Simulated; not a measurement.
# ZrBr: a trial structure relaxed

The task: take a trial cell of ZrBr to zero force and stress.

Computed with an electronic-structure code (DFT PBE, scalar-relativistic, plane waves, PAW, unless a step's input says otherwise).

### Step 1. The structure to begin with

It takes space group Pm-3m (No. 221, cubic). Conventional cell: a = 3.688 Å, b = 3.688 Å, c = 3.688 Å, α = 90.00°, β = 90.00°, γ = 90.00°. Zr (site symmetry m-3m) has 8 Br at 3.19 Å as nearest neighbours. Br (site symmetry m-3m) has 8 Zr at 3.19 Å as nearest neighbours.

Coordinates:

```
Zr Br
1.0
     3.68752    0.00000    0.00000
     0.00000    3.68752    0.00000
     0.00000    0.00000    3.68752
Zr Br
1 1
Cartesian
  1.8438 1.8438 1.8438
  0.0000 0.0000 0.0000
```

Recipe of the guess: species swapped into a database cell of DyAu (Pm-3m, No. 221), with Zr on the Dy sites and Br on the Au sites. Its size is a rough estimate.

### Step 2. Probe: one point on a coarse mesh

File input.yaml:

```yaml
crystal:
  lattice:
    - [3.68752282, 0.0, 0.0]
    - [0.0, 3.68752282, 0.0]
    - [0.0, 0.0, 3.68752282]
  atoms:
    - { symbol: Zr, position: [0.5, 0.5, 0.5] }
    - { symbol: Br, position: [0.0, 0.0, 0.0] }
basis:
  ecutwfc: 420
kpoints:
  mp_grid: { grid: [6, 6, 6] }
hamiltonian:
  xc: pbe
scf:
  occupations: { method: gaussian, width: 0.1 }
  lower_state_search: "off"
output:
  forces: true
  stress: true
  eigenvalues: true
```

Launch:

```bash
> dft run input.yaml --threads 1 --pin off --max-ram 2048MiB --backend cpu --events-out ev --progress --plain --runs-dir out
```

The log of the run (excerpt; [...] marks lines left out):

```text
Warning: RAYON_NUM_THREADS=1 ignored (pool sized by the plan → 1); use --threads N
[...]
Pseudopotentials: kind: paw
Pseudopotential: Zr, paw, valence charge 12, recommended cutoff 420 eV (normal), Zr.paw
Pseudopotential: Br, paw, valence charge 7, recommended cutoff 420 eV (normal), Br.paw
Functional definition: PBE
[...]
Crystal: 2 atoms, lattice volume = 50.142 Å³
Basis set: ecut = 420 eV, 949 PW (Γ), exchange–correlation on 50×50×50 points (8 copies of the dense FFT grid, shifted against one another)
Bands: 14, of which v1, the nominal top of the filled ones, is band 10 counted from 1 (9 counted from 0)
Symmetry: 48 space group operations
Space group: Pm-3m (ITA 221), of the structure as read, at distance tolerance 3.7e-5 Å
k-points: 20 of 216
[...]
SCF iter   1: F=—  HF=-6966.868220 eV  |F-HF|=—  |Δ(HF+E_count)|=         —  Δρ=2.68e-3  dr2=2.66e-3  ethr=1.77e-3  ⟨swp⟩=6.0  Hψ=1452  notcnv=0
[...]
SCF iter   6: F=-6966.868008 eV  HF=-6966.868008 eV  |F-HF|=4.65e-8  |Δ(HF+E_count)|=   7.25e-8  Δρ=7.76e-6  dr2=5.43e-8  ethr=4.61e-10  ⟨swp⟩=4.4  Hψ=1272  notcnv=0
[...]
SCF converged after 6 iterations
Free energy (F): -6966.868008 eV
[...]
E sigma→0 (E₀):  -6966.856584 eV
Entropy (-TS):   -0.022848 eV (-11.424 meV/atom)
Fermi energy:    11.195755 eV
[...]
--- Forces (eV/Å), atoms counted from 1 ---
  atom   1  Zr     0.00000000     0.00000000     0.00000000
  atom   2  Br    -0.00000000     0.00000000    -0.00000000
[...]
--- Stress (GPa, compression-positive) ---
       -9.036538      -0.000000       0.000000
        0.000000      -9.036538       0.000000
        0.000000       0.000000      -9.036538
  P = ⅓ Tr σ = -9.0365 GPa (-90.365 kbar)
--- Band table (eV; the first three rows and the last of 20) ---
  k-point 0: bands = ["-39.0006", "-16.9465", "-16.9465", "-16.9465", "-6.7475", "6.3657", "6.3657", "6.3657", "9.1878", "9.1878", "9.4082", "12.4820", "12.4820", "12.4820"]
[...]
```

Run time: 0.59 s. Hardware: 1 thread of Intel Xeon 6975P-C (Granite Rapids), shared host; peak memory 0.34 GiB.

The probe gives pressure -9.0 GPa, largest force 0.00 eV/Å, gap on this mesh none (metal). A cheap, loose relaxation comes first.

### Step 3. Coarse relaxation

input.yaml: that of step 2 with these lines changed.

```diff
@@ -21 +21,6 @@
   eigenvalues: true
+relax:
+  adjacent_minimum: "off"
+  f_tol: 0.04
+  max_steps: 70
+  cell: { stress_tol: 0.4 }
```

Launch:

```bash
> dft run input.yaml --threads 1 --pin off --max-ram 2048MiB --backend cpu --events-out ev --progress --plain --runs-dir out
```

The log of the run:

```text
Warning: RAYON_NUM_THREADS=1 ignored (pool sized by the plan → 1); use --threads N
Engine: dft, x86_64-unknown-linux-gnu
[... 4 set-up lines as earlier in the session ...]
  parameter kappa = 0.804
  parameter beta = 0.06672455060314922
  exchange = pbe_x(kappa = kappa, mu = beta*pi^2/3)
  correlation = pbe_c(beta = beta)
Crystal: 2 atoms, lattice volume = 50.142 Å³
Basis set: ecut = 420 eV, 949 PW (Γ), exchange–correlation on 50×50×50 points (8 copies of the dense FFT grid, shifted against one another)
Bands: 14, of which v1, the nominal top of the filled ones, is band 10 counted from 1 (9 counted from 0)
[... 2 set-up lines as earlier in the session ...]
k-points: 20 of 216
Non-local potential: Zr, projectors of the file, l = 0: 3, l = 1: 2, l = 2: 2, l = 3: 2
Non-local potential: Br, projectors of the file, l = 0: 2, l = 1: 2, l = 2: 2
PAW form: soft (Blöchl's): semilocal exchange-correlation on the pseudo side does not see the compensation charge
PAW one-centre angular grid: Zr, 590 points (default); XC on 64 Gauss nodes
PAW one-centre angular grid: Br, 110 points (default); XC on 64 Gauss nodes
Initial density: superposition of atomic densities (neutral atoms: chi_scale 0, normalization atom), corrected by the library's trained network
Initial wavefunctions: pseudopotential atomic-orbital guess
Functional: x = pbe(κ = 0.804, μ = 0.2195149727645171), c = pbe(β = 0.06672455060314922)
SCF iter   1: F=—  HF=-6966.868220 eV  |F-HF|=—  |Δ(HF+E_count)|=         —  Δρ=2.68e-3  dr2=2.66e-3  ethr=1.77e-3  ⟨swp⟩=6.0  Hψ=1452  notcnv=0
preconditioner: auto → none  [metal: Δε(μ)=0.014 eV  Ē_g=5.630 eV  σ=0.100 eV  W_gap=0.08  n_scr=6 (ndim 8)  ℏωp=15.7 eV  f_vac=0.000  D(μ)=4.55/eV (n_scr^D=56)  sad-step TF]
SCF iter   2: F=—  HF=-6966.867594 eV  |F-HF|=—  |Δ(HF+E_count)|=   6.26e-4  Δρ=1.62e-3  dr2=9.19e-4  ethr=1.40e-5  ⟨swp⟩=2.1  Hψ=537  notcnv=0
SCF iter   3: F=—  HF=-6966.868082 eV  |F-HF|=—  |Δ(HF+E_count)|=   4.87e-4  Δρ=4.66e-4  dr2=1.98e-4  ethr=4.84e-6  ⟨swp⟩=3.0  Hψ=484  notcnv=0
SCF iter   4: F=—  HF=-6966.868040 eV  |F-HF|=—  |Δ(HF+E_count)|=   4.14e-5  Δρ=1.97e-4  dr2=3.86e-5  ethr=1.04e-6  ⟨swp⟩=1.6  Hψ=304  notcnv=0
SCF iter   5: F=—  HF=-6966.868008 eV  |F-HF|=—  |Δ(HF+E_count)|=   3.25e-5  Δρ=1.96e-5  dr2=8.76e-8  ethr=2.03e-7  ⟨swp⟩=2.0  Hψ=363  notcnv=0
SCF iter   6: F=-6966.868008 eV  HF=-6966.868008 eV  |F-HF|=4.65e-8  |Δ(HF+E_count)|=   7.25e-8  Δρ=7.76e-6  dr2=5.43e-8  ethr=4.61e-10  ⟨swp⟩=4.4  Hψ=1272  notcnv=0
SCF 1 converged in 6 iterations: F = -6966.868008 eV  dr2 = 5.43e-8
relax step   1: F+E_penalty+E_count = -6966.86800761 eV  Δ(F+E_penalty+E_count) = +0.000e0 eV  max|allowed force component| = 1.236e-29 eV/Å  Δτ_max = 0.0000 Å  P = -9.037 GPa  Ω = 50.142 Å³  (6 SCF iters, dr2 threshold 1.00e-7 eV, accepted)
Crystal: 2 atoms, lattice volume = 43.161 Å³
Basis set: ecut = 420 eV, 847 PW (Γ), exchange–correlation on 50×50×50 points (8 copies of the dense FFT grid, shifted against one another)
Initial density: handed on by an earlier stage of this run
Initial wavefunctions: those handed on with the density
iter 1 solved again at ethr=1.21e-3 eV; its pass at ethr=3.10e-3 eV (dr2=2.30e-1 eV) is discarded
SCF iter   1: F=—  HF=-6967.207938 eV  |F-HF|=—  |Δ(HF+E_count)|=         —  Δρ=1.45e-2  dr2=2.31e-1  ethr=1.21e-3  ⟨swp⟩=1.0  Hψ=1829  notcnv=0
preconditioner: auto → none  [metal: Δε(μ)=0.059 eV  Ē_g=8.645 eV  σ=0.100 eV  W_gap=0.32  n_scr=6 (ndim 8)  ℏωp=18.7 eV  f_vac=0.000  D(μ)=5.10/eV (n_scr^D=80)]
SCF iter   2: F=—  HF=-6967.146857 eV  |F-HF|=—  |Δ(HF+E_count)|=   6.11e-2  Δρ=5.05e-3  dr2=2.52e-2  ethr=1.21e-3  ⟨swp⟩=2.1  Hψ=410  notcnv=0
SCF iter   3: F=—  HF=-6967.139566 eV  |F-HF|=—  |Δ(HF+E_count)|=   7.29e-3  Δρ=8.72e-4  dr2=2.55e-4  ethr=1.32e-4  ⟨swp⟩=1.1  Hψ=433  notcnv=0
SCF iter   4: F=—  HF=-6967.139532 eV  |F-HF|=—  |Δ(HF+E_count)|=   3.44e-5  Δρ=8.54e-5  dr2=2.21e-6  ethr=1.34e-6  ⟨swp⟩=2.2  Hψ=415  notcnv=0
SCF iter   5: F=—  HF=-6967.139517 eV  |F-HF|=—  |Δ(HF+E_count)|=   1.47e-5  Δρ=2.14e-5  dr2=6.46e-8  ethr=1.16e-8  ⟨swp⟩=2.1  Hψ=460  notcnv=0
SCF iter   6: F=-6967.139517 eV  HF=-6967.139517 eV  |F-HF|=5.82e-10  |Δ(HF+E_count)|=   5.60e-8  Δρ=1.51e-6  dr2=8.82e-10  ethr=3.40e-10  ⟨swp⟩=4.4  Hψ=1364  notcnv=0
SCF 2 converged in 6 iterations: F = -6967.139517 eV  dr2 = 8.82e-10
relax step   2: F+E_penalty+E_count = -6967.13951711 eV  Δ(F+E_penalty+E_count) = -2.715e-1 eV  max|allowed force component| = 2.235e-30 eV/Å  Δτ_max = 0.0000 Å  P = -3.204 GPa  Ω = 43.161 Å³  energy of the carried Pulay correction = +6.981e-4 eV  (6 SCF iters, dr2 threshold 2.00e-7 eV, accepted)
Crystal: 2 atoms, lattice volume = 40.102 Å³
Basis set: ecut = 420 eV, 751 PW (Γ), exchange–correlation on 50×50×50 points (8 copies of the dense FFT grid, shifted against one another)
iter 1 solved again at ethr=2.54e-4 eV; its pass at ethr=3.10e-3 eV (dr2=4.83e-2 eV) is discarded
SCF iter   1: F=—  HF=-6967.183478 eV  |F-HF|=—  |Δ(HF+E_count)|=         —  Δρ=7.07e-3  dr2=4.89e-2  ethr=2.54e-4  ⟨swp⟩=1.0  Hψ=1855  notcnv=0
preconditioner: auto → none  [metal: Δε(μ)=0.027 eV  Ē_g=9.265 eV  σ=0.100 eV  W_gap=0.15  n_scr=6 (ndim 8)  ℏωp=19.4 eV  f_vac=0.000  D(μ)=5.28/eV (n_scr^D=80)]
SCF iter   2: F=—  HF=-6967.169571 eV  |F-HF|=—  |Δ(HF+E_count)|=   1.39e-2  Δρ=2.51e-3  dr2=5.39e-3  ethr=2.54e-4  ⟨swp⟩=2.1  Hψ=358  notcnv=0
SCF iter   3: F=—  HF=-6967.167844 eV  |F-HF|=—  |Δ(HF+E_count)|=   1.73e-3  Δρ=4.18e-4  dr2=5.93e-5  ethr=2.84e-5  ⟨swp⟩=2.1  Hψ=353  notcnv=0
SCF iter   4: F=—  HF=-6967.167825 eV  |F-HF|=—  |Δ(HF+E_count)|=   1.87e-5  Δρ=4.36e-5  dr2=2.02e-7  ethr=3.12e-7  ⟨swp⟩=2.7  Hψ=508  notcnv=0
iter 5 did not close the SCF: its close was put off for the readings that it lacked (scf_convergence_deferred on its scf_iter line)
SCF iter   5: F=-6967.167825 eV  HF=-6967.167825 eV  |F-HF|=4.37e-9  |Δ(HF+E_count)|=   1.87e-7  Δρ=8.39e-6  dr2=1.98e-8  ethr=1.06e-9  ⟨swp⟩=2.1  Hψ=484  notcnv=0
SCF iter   6: F=-6967.167825 eV  HF=-6967.167825 eV  |F-HF|=3.64e-12  |Δ(HF+E_count)|=   1.34e-9  Δρ=8.99e-7  dr2=1.42e-10  ethr=1.04e-10  ⟨swp⟩=3.8  Hψ=1243  notcnv=0
SCF 3 converged in 6 iterations: F = -6967.167825 eV  dr2 = 1.42e-10
relax step   3: F+E_penalty+E_count = -6967.16782543 eV  Δ(F+E_penalty+E_count) = -2.831e-2 eV  max|allowed force component| = 2.662e-30 eV/Å  Δτ_max = 0.0000 Å  P = +1.314 GPa  Ω = 40.102 Å³  energy of the carried Pulay correction = +1.038e-3 eV  (6 SCF iters, dr2 threshold 2.00e-7 eV, accepted)
Crystal: 2 atoms, lattice volume = 40.946 Å³
Basis set: ecut = 420 eV, 799 PW (Γ), exchange–correlation on 50×50×50 points (8 copies of the dense FFT grid, shifted against one another)
iter 1 solved again at ethr=1.58e-5 eV; its pass at ethr=3.10e-3 eV (dr2=3.00e-3 eV) is discarded
SCF iter   1: F=—  HF=-6967.170831 eV  |F-HF|=—  |Δ(HF+E_count)|=         —  Δρ=1.71e-3  dr2=3.03e-3  ethr=1.58e-5  ⟨swp⟩=1.2  Hψ=1721  notcnv=0
preconditioner: auto → none  [metal: Δε(μ)=0.053 eV  Ē_g=9.313 eV  σ=0.100 eV  W_gap=0.29  n_scr=6 (ndim 8)  ℏωp=19.2 eV  f_vac=0.000  D(μ)=4.76/eV (n_scr^D=80)]
SCF iter   2: F=—  HF=-6967.170015 eV  |F-HF|=—  |Δ(HF+E_count)|=   8.16e-4  Δρ=9.09e-4  dr2=4.68e-4  ethr=1.58e-5  ⟨swp⟩=2.0  Hψ=383  notcnv=0
SCF iter   3: F=—  HF=-6967.169869 eV  |F-HF|=—  |Δ(HF+E_count)|=   1.45e-4  Δρ=2.65e-4  dr2=2.34e-5  ethr=2.47e-6  ⟨swp⟩=2.2  Hψ=407  notcnv=0
SCF iter   4: F=—  HF=-6967.169847 eV  |F-HF|=—  |Δ(HF+E_count)|=   2.20e-5  Δρ=2.91e-5  dr2=1.98e-7  ethr=1.05e-9  ⟨swp⟩=5.0  Hψ=1553  notcnv=0
SCF iter   5: F=-6967.169847 eV  HF=-6967.169847 eV  |F-HF|=2.10e-9  |Δ(HF+E_count)|=   5.99e-8  Δρ=5.16e-6  dr2=4.98e-9  ethr=1.04e-9  ⟨swp⟩=3.0  Hψ=912  notcnv=0
SCF 4 converged in 5 iterations: F = -6967.169847 eV  dr2 = 4.98e-9
relax step   4: F+E_penalty+E_count = -6967.16984749 eV  Δ(F+E_penalty+E_count) = -2.022e-3 eV  max|allowed force component| = 3.714e-30 eV/Å  Δτ_max = 0.0000 Å  P = -0.478 GPa  Ω = 40.946 Å³  energy of the carried Pulay correction = +9.420e-4 eV  (5 SCF iters, dr2 threshold 2.00e-7 eV, accepted)
Crystal: 2 atoms, lattice volume = 40.696 Å³
iter 1 solved again at ethr=1.33e-6 eV; its pass at ethr=3.10e-3 eV (dr2=2.52e-4 eV) is discarded
SCF iter   1: F=—  HF=-6967.170321 eV  |F-HF|=—  |Δ(HF+E_count)|=         —  Δρ=5.01e-4  dr2=2.57e-4  ethr=1.33e-6  ⟨swp⟩=2.5  Hψ=1687  notcnv=0
preconditioner: auto → none  [metal: Δε(μ)=0.051 eV  Ē_g=9.305 eV  σ=0.100 eV  W_gap=0.28  n_scr=6 (ndim 8)  ℏωp=19.3 eV  f_vac=0.000  D(μ)=4.90/eV (n_scr^D=80)]
SCF iter   2: F=—  HF=-6967.170252 eV  |F-HF|=—  |Δ(HF+E_count)|=   6.92e-5  Δρ=2.69e-4  dr2=4.07e-5  ethr=1.33e-6  ⟨swp⟩=2.0  Hψ=384  notcnv=0
SCF iter   3: F=—  HF=-6967.170225 eV  |F-HF|=—  |Δ(HF+E_count)|=   2.67e-5  Δρ=7.54e-5  dr2=1.89e-6  ethr=2.14e-7  ⟨swp⟩=2.4  Hψ=458  notcnv=0
SCF iter   4: F=-6967.170225 eV  HF=-6967.170225 eV  |F-HF|=2.67e-9  |Δ(HF+E_count)|=   4.56e-7  Δρ=9.36e-6  dr2=2.13e-8  ethr=1.05e-9  ⟨swp⟩=6.0  Hψ=1334  notcnv=0
SCF 5 converged in 4 iterations: F = -6967.170225 eV  dr2 = 2.13e-8
relax step   5: F+E_penalty+E_count = -6967.17022480 eV  Δ(F+E_penalty+E_count) = -3.773e-4 eV  max|allowed force component| = 1.683e-29 eV/Å  Δτ_max = 0.0000 Å  P = +0.033 GPa  Ω = 40.696 Å³  energy of the carried Pulay correction = +9.703e-4 eV  (4 SCF iters, dr2 threshold 2.00e-7 eV, accepted)
Basis set: ecut = 420 eV, 799 PW (Γ), exchange–correlation on 48×48×48 points (8 copies of the dense FFT grid, shifted against one another)
Initial wavefunctions: pseudopotential atomic-orbital guess (no wavefunctions were taken with the density)
iter 1 solved again at ethr=1.26e-6 eV; its pass at ethr=3.10e-3 eV (dr2=2.39e-4 eV) is discarded
SCF iter   1: F=—  HF=-6967.169381 eV  |F-HF|=—  |Δ(HF+E_count)|=         —  Δρ=1.34e-4  dr2=8.26e-7  ethr=1.26e-6  ⟨swp⟩=3.1  Hψ=2237  notcnv=0
eigensolver tolerance schedule: the retry pair's looser diagonalisation over-reported the residual by 288.53 of it (diagonalisation noise at 0.13 of the residual, at the tolerance the schedule requests for it); recorded, not acted on — ethr = c·dr2/N_el stays at c = 1.0e-1
preconditioner: auto → none  [metal: Δε(μ)=0.051 eV  Ē_g=9.315 eV  σ=0.100 eV  W_gap=0.28  n_scr=6 (ndim 8)  ℏωp=19.3 eV  f_vac=0.000  D(μ)=4.88/eV (n_scr^D=80)]
SCF iter   2: F=—  HF=-6967.169359 eV  |F-HF|=—  |Δ(HF+E_count)|=   2.16e-5  Δρ=6.73e-5  dr2=2.00e-7  ethr=4.35e-9  ⟨swp⟩=2.4  Hψ=484  notcnv=0
SCF iter   3: F=—  HF=-6967.169360 eV  |F-HF|=—  |Δ(HF+E_count)|=   8.67e-7  Δρ=4.54e-6  dr2=4.79e-9  ethr=1.05e-9  ⟨swp⟩=2.0  Hψ=393  notcnv=0
SCF iter   4: F=-6967.169360 eV  HF=-6967.169360 eV  |F-HF|=1.29e-10  |Δ(HF+E_count)|=   1.08e-9  Δρ=1.05e-6  dr2=1.41e-10  ethr=6.74e-12  ⟨swp⟩=6.2  Hψ=1313  notcnv=0
SCF 6 converged in 4 iterations: F = -6967.169360 eV  dr2 = 1.41e-10
relax step   6: F+E_penalty+E_count = -6967.16936012 eV  Δ(F+E_penalty+E_count) = +8.647e-4 eV  max|allowed force component| = 1.078e-29 eV/Å  Δτ_max = 0.0000 Å  P = +0.027 GPa  Ω = 40.696 Å³  stress off target by 2.69e-2 GPa  SCF on the basis re-selected at this cell (its energy is not comparable with the rows above)  (4 SCF iters)
basis re-selected at this cell: Δ(F+E_penalty+E_count) = +8.647e-4 eV, ΔP = -0.006 GPa vs the last step (what re-selecting the basis moved, of the pressure what is left beyond the Pulay correction that the steps carried, after the strain that the cell walked since its last selection, with what the two solves' SCF thresholds leave and, on support functions, any second-order correction that the steps lacked; it is no measure of the basis error at this ecutwfc). The dense FFT grid was sized anew with the basis: this SCF ran on 24×24×24 points, the steps before it on 25×25×25, so part of this shift can come from that change (see relax.cell in the input reference). This SCF's stress stands 2.69e-2 GPa from its target on what of the cell is left free (relax.cell.stress_tol is 4.00e-1 GPa) and its largest allowed force component is 1.08e-29 eV/Å (relax.f_tol is 4.00e-2 eV/Å): within both
SCF converged after 4 iterations
Free energy (F): -6967.169360 eV
Harris-Foulkes:  -6967.169360 eV  (|F-HF|=1.29e-10)
Internal energy: -6967.144969 eV  (E = F + TS)
E sigma→0 (E₀):  -6967.157165 eV
Entropy (-TS):   -0.024391 eV (-12.196 meV/atom)
Fermi energy:    14.545010 eV
--- Per-component energies (eV) ---
  E_band       = -72.706922
  E_kinetic    = 468.748626
  E_local      = -758.060422  (includes V_loc(G=0)·N_el)
  E_nonlocal   = 151.990189
  E_hartree    = 226.344302
  E_xc         = -426.349277
  E_vxc        = -295.217730  (∫ρ·V_xc dr)
  E_paw        = -5201.594214  (= ΣΔE_a)
  E_vpaw       = -92.856201  (= ΣTr[D̂ρ^β])
  E_aug_tail   = 0.000023  (compensation charges beyond the density's cutoff)
  E_ewald      = -1428.224194
  E_smearing   = -0.024391  (= −TS)
  E_closure    = -0.000000  (closes the sum)
  Σ components = -6967.169360   (vs F -6967.169360, Δ=0.00e0)
--- Forces (eV/Å), atoms counted from 1 ---
  atom   1  Zr    -0.00000000    -0.00000000    -0.00000000
  atom   2  Br     0.00000000    -0.00000000     0.00000000
  max |Σ_I F_I| component: 2.05e-29 eV/Å
--- Stress (GPa, compression-positive) ---
        0.026933      -0.000000       0.000000
       -0.000000       0.026933       0.000000
        0.000000       0.000000       0.026933
  P = ⅓ Tr σ = 0.0269 GPa (0.269 kbar)
--- Band table (eV; the first three rows and the last of 20) ---
  k-point 0: bands = ["-35.2653", "-13.2261", "-13.2261", "-13.2261", "-4.6239", "9.2033", "9.2033", "9.2033", "11.7380", "11.7380", "13.6024", "16.1522", "16.1522", "16.1522"]
  k-point 1: bands = ["-35.2599", "-13.3140", "-13.2182", "-13.2182", "-4.4481", "7.7426", "9.1099", "9.1099", "11.9485", "12.7542", "14.8412", "16.2526", "16.2929", "16.2929"]
  k-point 2: bands = ["-35.2491", "-13.4840", "-13.2022", "-13.2022", "-4.0705", "5.9705", "8.9209", "8.9209", "12.4596", "14.6931", "16.4689", "16.5838", "16.7473", "16.7473"]
  k-point 19: bands = ["-35.2029", "-13.4377", "-13.4377", "-13.4377", "-3.2012", "6.1533", "6.1533", "6.1533", "16.4351", "16.4351", "16.4351", "17.7972", "17.7972", "17.7972"]
--- Relaxed structure (5 steps of the walk, 5 accepted, 1 SCFs on fresh bases) ---
  F+E_penalty+E_count = -6967.16936012 eV   max|allowed force component| = 1.078e-29 eV/Å   (the final SCF, on the basis selected at the relaxed cell)
  cell:  # Å, volume = 40.6956 Å³
    - [3.439662622535773, 1.0753108856162066e-33, -1.5567933717130158e-33]
    - [-3.675316310538975e-33, 3.439662622535773, 0.0]
    - [6.259272319258516e-34, 6.419766481290786e-35, 3.439662622535773]
  atoms:
    - { symbol: Zr, position: [0.49999999999999994, 0.49999999999999994, 0.49999999999999994] }
    - { symbol: Br, position: [5.4404464022809895e-37, -2.1761785603474515e-36, -5.440446400747092e-37] }
```

It took 3.4 s on 1 thread of Intel Xeon 6975P-C (Granite Rapids), shared host; peak memory 0.35 GiB.

The steps of the relaxation:

| step | E - E(step 1) (eV/cell) | largest force component (eV/Å) | pressure (GPa) | volume (Å³) |
| --- | --- | --- | --- | --- |
| 1 | 0.0000 | 0.0000 | -9.04 | 50.14 |
| 2 | -0.2715 | 0.0000 | -3.20 | 43.16 |
| 3 | -0.2998 | 0.0000 | 1.31 | 40.10 |
| 4 | -0.3018 | 0.0000 | -0.48 | 40.95 |
| 5 | -0.3022 | 0.0000 | 0.03 | 40.70 |
| 6 | -0.3014 | 0.0000 | 0.03 | 40.70 |

Step 1 is the start. Step 6 repeats the geometry before it on a plane-wave basis chosen anew for that cell, so its energy need not be comparable with the rows above.

|  | before | after | change |
| --- | --- | --- | --- |
| a (Å) | 3.688 | 3.440 | -6.7 % |
| b (Å) | 3.688 | 3.440 | -6.7 % |
| c (Å) | 3.688 | 3.440 | -6.7 % |
| volume (Å³/atom) | 25.07 | 20.35 | -18.8 % |
| shortest distance (Å) | 3.193 | 2.979 | -6.7 % |
| space group (0.01 Å) | Pm-3m | Pm-3m | same |

The run keeps the 48 symmetry operations of the start, so it could not have lowered the symmetry.

(Continued in part 2 of 2.)
